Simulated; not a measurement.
# AlIn3Sb2: one candidate of a structure search, part 3 of 3

Aim: relax a trial structure of AlIn3Sb2 and see where it ends.

DFT PBE, scalar-relativistic, plane waves, PAW. Earlier steps stand in the parts before.

### 5 Variant: xc r2scan, occupations.method tetrahedron_uncorrected, ecutwfc left out, width left out

Contents of input.yaml:

```yaml
crystal:
  lattice:
    - [6.1922334673, 0.0, 0.0]
    - [-3.0961167337, 5.3626314889, 0.0]
    - [0.0, 0.0, 5.4002146965]
  atoms:
    - { symbol: Al, position: [0.0, 0.0, 0.0] }
    - { symbol: In, position: [0.5, 0.0, 0.5] }
    - { symbol: In, position: [0.5, 0.5, 0.5] }
    - { symbol: In, position: [0.0, 0.5, 0.5] }
    - { symbol: Sb, position: [0.3333333333, 0.6666666667, 0.0] }
    - { symbol: Sb, position: [0.6666666667, 0.3333333333, 0.0] }
kpoints:
  mp_grid: { grid: [6, 6, 8] }
hamiltonian:
  xc: r2scan
scf:
  occupations: { method: tetrahedron_uncorrected }
output:
  forces: true
  eigenvalues: true
  stress: true
```

Command:

```
> dft run input.yaml --threads 1 --pin off --max-ram 2560MiB --backend cpu --events-out ev --progress --plain --runs-dir out
```

The log of the run, shortened:

```text
Warning: RAYON_NUM_THREADS=1 ignored (pool sized by the plan → 1); use --threads N
[...]
Pseudopotentials: kind: paw
Pseudopotential: Al, paw, valence charge 3, recommended cutoff 500 eV (meta_gga), Al.paw
Pseudopotential: In, paw, valence charge 13, recommended cutoff 500 eV (meta_gga), In.paw
Pseudopotential: Sb, paw, valence charge 15, recommended cutoff 500 eV (meta_gga), Sb.paw
Functional definition: r2SCAN
[...]
Crystal: 6 atoms, lattice volume = 179.323 Å³
[...]
  atom   3  In     0.00000000    -0.00000000     0.00000000
  atom   4  In     0.00000000     0.00000000     0.00000000
  atom   5  Sb    -0.00000000     0.00000000     0.00000000
  atom   6  Sb     0.00000000     0.00000000     0.00000000
[...]
--- Stress (GPa, compression-positive) ---
       -0.792367      -0.000000       0.000000
       -0.000000      -0.792367       0.000000
        0.000000       0.000000      -0.569677
  P = ⅓ Tr σ = -0.7181 GPa (-7.181 kbar)
--- Band table (eV; the first three rows and the last of 35) ---
[...]
```

It took 32 s on 1 thread of AMD EPYC 7R43 (Zen 3), shared host; peak memory 1 GiB.

```csv
run,ending,energy change,pressure (GPa),gap (eV),force (eV/Å),cycles,time
step 4,converged,-,0.0,0.00,0.00,-,4.4 min
variant,converged,not comparable,-0.7,0.00,0.00,8,32 s
```

After a change of functional the difference of the totals has no physical meaning; the pressure goes from 0.0 to -0.7 GPa. The smearing and cutoff changed too.

### 6 Results

What follows sums up all 3 parts. Changes of volume or cell count from the first structure of part 1.

```
                              quantity                                                                       value
symmetry at the end (tolerance 0.05 Å)                                                space group P6/mmm (No. 191)
                     conventional cell  a = 6.192 Å, b = 6.192 Å, c = 5.400 Å, α = 90.00°, β = 90.00°, γ = 120.00°
                                volume                                                               29.89 Å³/atom
              energy over the elements                                                               +0.36 eV/atom
                       gap on the mesh                                                                none (metal)
```

The space group P6/mmm (No. 191) is kept, and the volume per atom grows by 21.9 % from the first guess. With a positive formation energy it can't be a ground state. No finished test with a distortion of lower symmetry is shown, so the end may be a saddle point. The runs treat Sb without spin-orbit coupling.
